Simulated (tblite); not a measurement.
# GFN2-xTB run of InNH3OF (SMILES [NH2][In]([OH])[F])

What is the vertical ionisation energy of InNH3OF at GFN2-xTB? 

Program for the calculation: tblite 0.8.0.

31 further runs of the same task are left out: 31 set aside as unsound or not needed.

## Step 1: The structure to begin with

InNH3OF has 7 atoms, charge 0, and is taken as a singlet. As SMILES, `[NH2][In]([OH])[F]`. The shape comes from GFN2-xTB, which is rough for such elements, and wasn't checked as a minimum. This is one conformer, not always the lowest.

Bond lengths: N1–In2 2.047 Å, In2–O3 1.937 Å, In2–F4 1.968 Å, N1–H5 1.016 Å, N1–H6 1.016 Å, O3–H7 0.959 Å. Angles: N1–In2–O3 129.6°, N1–In2–F4 121.2°, O3–In2–F4 109.1°, In2–N1–H5 108.7°, In2–N1–H6 108.1°, In2–O3–H7 109.9°, H5–N1–H6 107.8°.

## Step 2: Energy and gradient at GFN2-xTB

Contents of input.xyz:

```xyz
7
start geometry
N     -0.815120     1.436600    -0.454680
In     0.124750    -0.345740    -0.092870
O      1.781110    -0.699520     0.847800
F     -0.559810    -2.030830    -0.845450
H     -1.803170     1.257840    -0.611740
H     -0.732320     2.011380     0.379130
H      2.004560    -1.629740     0.777830
```

Contents of script.py:

```python
"""GFN2-xTB energy and gradient"""
import json
import numpy as np
from tblite.interface import Calculator
from tblite.interface import symbols_to_numbers

symbols = list(map(str, np.loadtxt("input.xyz", skiprows=2, usecols=0, dtype=str, ndmin=1)))
numbers = np.array(symbols_to_numbers(symbols))
positions = np.loadtxt("input.xyz", skiprows=2, usecols=(1, 2, 3), ndmin=2) / 0.52917721

tb = Calculator("GFN2-xTB", numbers, positions, charge=0, uhf=0)
tb.set("accuracy", 0.1)
tb.add("spin-polarization", 1.0)
wfn = tb.singlepoint()

print(f"Total energy: {wfn.get('energy'):.8f} Eh")
eps = np.atleast_2d(wfn.get("orbital-energies")) * 27.211386
occ = np.atleast_2d(wfn.get("orbital-occupations"))
filled = occ.sum(axis=0) if eps.shape[0] == 1 else occ[0]
homo = np.nonzero(filled > 0.5)[0].max()
print(f"HOMO {eps[0, homo]:.4f} eV")
if homo + 1 < eps.shape[1]:
    print(f"LUMO {eps[0, homo + 1]:.4f} eV, gap {eps[0, homo + 1] - eps[0, homo]:.4f} eV")
mu = wfn.get("dipole") * 2.541746
print(f"|mu|: {np.linalg.norm(mu):.4f} D, components " + " ".join(f"{c:.4f}" for c in mu))
q = wfn.get("charges")
g = wfn.get("gradient")
print("atom     charge      dE/dx        dE/dy        dE/dz   (Eh/bohr)")
for i, s in enumerate(symbols):
    print(f"{s:<2}{i + 1:<3} {q[i]:9.4f} {g[i, 0]:12.7f} {g[i, 1]:12.7f} {g[i, 2]:12.7f}")
print(f"gradient norm {np.linalg.norm(g):.6f} Eh/bohr")
out = {k: np.asarray(wfn.get(k)).tolist() for k in ("energy", "gradient", "charges", "dipole", "orbital-energies", "orbital-occupations")}
out.update(symbols=symbols, positions=(positions * 0.529177210903).tolist())
json.dump(out, open("results.json", "w"))
```

On the command line:

```
$ python script.py
```

The program printed:

```text
------------------------------------------------------------
  cycle        total energy    energy error   density error
------------------------------------------------------------
      1     -14.09189127222  -1.4153101E+01   3.1293897E-01
      2     -14.42467105517  -3.3277978E-01   2.3184272E-01
      3     -14.45492998782  -3.0258933E-02   1.7279104E-01
      4     -14.49347090214  -3.8540914E-02   8.4984779E-02
      5     -14.49345501370   1.5888440E-05   3.5916838E-02
      6     -14.49413646674  -6.8145304E-04   2.1770321E-02
      7     -14.49516203039  -1.0255637E-03   3.1969369E-03
      8     -14.49517385309  -1.1822701E-05   2.2439278E-03
      9     -14.49517883077  -4.9776735E-06   2.6772559E-04
     10     -14.49517907753  -2.4675879E-07   1.9427953E-04
     11     -14.49517915651  -7.8985584E-08   3.1279782E-05
     12     -14.49517915999  -3.4819720E-09   1.0982647E-05
     13     -14.49517916031  -3.2129144E-10   1.9476728E-06
------------------------------------------------------------

 total:                                   0.010 sec
Total energy: -14.49517916 Eh
HOMO -12.0000 eV
LUMO -9.1520 eV, gap 2.8480 eV
|mu|: 2.6986 D, components -1.1499 1.8959 1.5382
atom     charge      dE/dx        dE/dy        dE/dz   (Eh/bohr)
N 1     -0.3381   -0.0000993    0.0001055    0.0001906
In2      0.3871    0.0000057   -0.0000005   -0.0000153
O 3     -0.4660   -0.0000924    0.0000828   -0.0000156
F 4     -0.3236   -0.0000148   -0.0000778    0.0000203
H 5      0.2027    0.0001686   -0.0000424   -0.0000632
H 6      0.2009    0.0000084   -0.0000345   -0.0000782
H 7      0.3369    0.0000238   -0.0000331   -0.0000387
gradient norm 0.000353 Eh/bohr
```

Wall time 0.31 s (1 thread of Intel Xeon at 2.70GHz, shared host).

## Step 3: The doublet cation

Contents of run.py:

```python
# GFN2-xTB energy and gradient
import json
import numpy as np
from tblite.interface import Calculator

symbols = ["N", "In", "O", "F", "H", "H", "H"]
numbers = np.array([7, 49, 8, 9, 1, 1, 1])
positions = np.array([
    [-0.815120, 1.436600, -0.454680],
    [0.124750, -0.345740, -0.092870],
    [1.781110, -0.699520, 0.847800],
    [-0.559810, -2.030830, -0.845450],
    [-1.803170, 1.257840, -0.611740],
    [-0.732320, 2.011380, 0.379130],
    [2.004560, -1.629740, 0.777830],
]) / 0.5291772  # angstrom to bohr

xtb = Calculator("GFN2-xTB", numbers, positions, charge=1, uhf=1)
xtb.set("accuracy", 0.1)
xtb.add("spin-polarization", 1.0)
sp = xtb.singlepoint()

print(f"Energy: {sp.get('energy') * 27.211386:.8f} eV")
eps = np.atleast_2d(sp.get("orbital-energies")) * 27.211386
occ = np.atleast_2d(sp.get("orbital-occupations"))
filled = occ.sum(axis=0) if eps.shape[0] == 1 else occ[0]
homo = np.nonzero(filled > 0.5)[0].max()
print("  MO   occupation   energy/eV")
for i in range(max(0, homo - 4), min(eps.shape[1], homo + 5)):
    print(f"{i + 1:4d} {filled[i]:10.4f} {eps[0, i]:12.4f}")
mu = sp.get("dipole") * 2.541746
print(f"dipole: {np.linalg.norm(mu):.4f} D, components " + " ".join(f"{c:.4f}" for c in mu))
q = sp.get("charges")
g = sp.get("gradient")
print("atom     charge      dE/dx        dE/dy        dE/dz   (Eh/bohr)")
for i, s in enumerate(symbols):
    print(f"{s:<2}{i + 1:<3} {q[i]:9.4f} {g[i, 0]:12.7f} {g[i, 1]:12.7f} {g[i, 2]:12.7f}")
print(f"gradient norm {np.linalg.norm(g):.6f} Eh/bohr")
out = {k: np.asarray(sp.get(k)).tolist() for k in ("energy", "gradient", "charges", "dipole", "orbital-energies", "orbital-occupations")}
out.update(symbols=symbols, positions=(positions * 0.529177210903).tolist())
json.dump(out, open("results.json", "w"))
```

On the command line:

```
$ python run.py
```

The program printed:

```text
------------------------------------------------------------
  cycle        total energy    energy error   density error
------------------------------------------------------------
      1     -13.45277511045  -1.3513985E+01   3.4048265E-01
      2     -13.64409088040  -1.9131577E-01   2.6246917E-01
      3     -13.61214439102   3.1946489E-02   2.3990982E-01
      4     -13.69410535464  -8.1960964E-02   1.7064550E-01
      5     -13.61953063158   7.4574723E-02   2.0920406E-01
      6     -13.78067407358  -1.6114344E-01   1.3992906E-01
      7     -13.87202944823  -9.1355375E-02   9.3402988E-02
      8     -13.88991135482  -1.7881907E-02   6.9780752E-02
      9     -13.91468053570  -2.4769181E-02   3.5601767E-02
     10     -13.92387419168  -9.1936560E-03   1.9238301E-02
     11     -13.92412794021  -2.5374853E-04   1.1902543E-02
     12     -13.90705124351   1.7076697E-02   4.7154468E-02
     13     -13.91184835992  -4.7971164E-03   4.0476508E-02
     14     -13.92296972302  -1.1121363E-02   1.1896484E-02
     15     -13.92203736660   9.3235641E-04   1.6503209E-02
     16     -13.92379255973  -1.7551931E-03   7.3808271E-03
     17     -13.92395184123  -1.5928150E-04   5.9419327E-03
     18     -13.92414093983  -1.8909860E-04   3.1747754E-03
     19     -13.92418057651  -3.9636675E-05   2.1738929E-03
     20     -13.92421353494  -3.2958437E-05   6.3961616E-04
     21     -13.92421620939  -2.6744432E-06   1.6577888E-04
     22     -13.92421637402  -1.6463302E-07   3.2995021E-05
     23     -13.92421633008   4.3939114E-08   7.9912154E-05
     24     -13.92421638008  -4.9996427E-08   1.4580285E-05
     25     -13.92421638150  -1.4205952E-09   7.8713374E-06
     26     -13.92421638166  -1.6121326E-10   7.2443167E-06
     27     -13.92421638201  -3.5367620E-10   2.9363204E-06
     28     -13.92421638207  -6.1863403E-11   2.3617073E-07
------------------------------------------------------------

 total:                                   0.011 sec
Energy: -378.89722672 eV
  MO   occupation   energy/eV
   8     1.0000     -19.8772
   9     1.0000     -19.6622
  10     1.0000     -19.6605
  11     1.0000     -19.4034
  12     1.0000     -19.3952
  13     0.0000     -16.0128
  14     0.0000      -9.3997
  15     0.0000      -7.1977
  16     0.0000      -6.9403
dipole: 2.3339 D, components -1.5954 1.5254 0.7582
atom     charge      dE/dx        dE/dy        dE/dz   (Eh/bohr)
N 1     -0.1494    0.0048223    0.0052370   -0.0076649
In2      0.5511   -0.0137126    0.0051198    0.0009767
O 3     -0.2971    0.0068733   -0.0069766    0.0013494
F 4     -0.1150    0.0020240    0.0027435    0.0008540
H 5      0.3000    0.0096990   -0.0039570    0.0087509
H 6      0.2983   -0.0035498   -0.0119271   -0.0026181
H 7      0.4120   -0.0061562    0.0097605   -0.0016481
gradient norm 0.030309 Eh/bohr
```

Run time: 0.16 s. Hardware: 1 thread of Intel Xeon at 2.70GHz, shared host.

## Step 4: Outcome

Level: GFN2-xTB.

| quantity | value |
| --- | --- |
| singlet InNH3OF: total energy | -14.49518 Eh |
| singlet InNH3OF: dipole moment | 2.70 D |
| singlet InNH3OF: HOMO energy | -12.00 eV |
| singlet InNH3OF: LUMO energy | -9.15 eV |
| singlet InNH3OF: HOMO–LUMO gap | 2.85 eV |
| singlet InNH3OF: largest force on an atom | 0.012 eV/Å |
| doublet cation: total energy | -13.92422 Eh |
| doublet cation: HOMO energy (as the program lists it) | -19.40 eV |
| doublet cation: LUMO energy (as the program lists it) | -16.01 eV |
| doublet cation: largest force on an atom | 0.754 eV/Å |
| vertical ionisation energy (to the doublet cation) | 15.537 eV |

What this shows: Removing an electron at fixed nuclei costs 15.54 eV (1499 kJ/mol). No empirical shift is applied, and without it xTB methods put this difference several eV too high. Mulliken charges (doublet cation) run from -0.30 on O3 to +0.55 on In2.
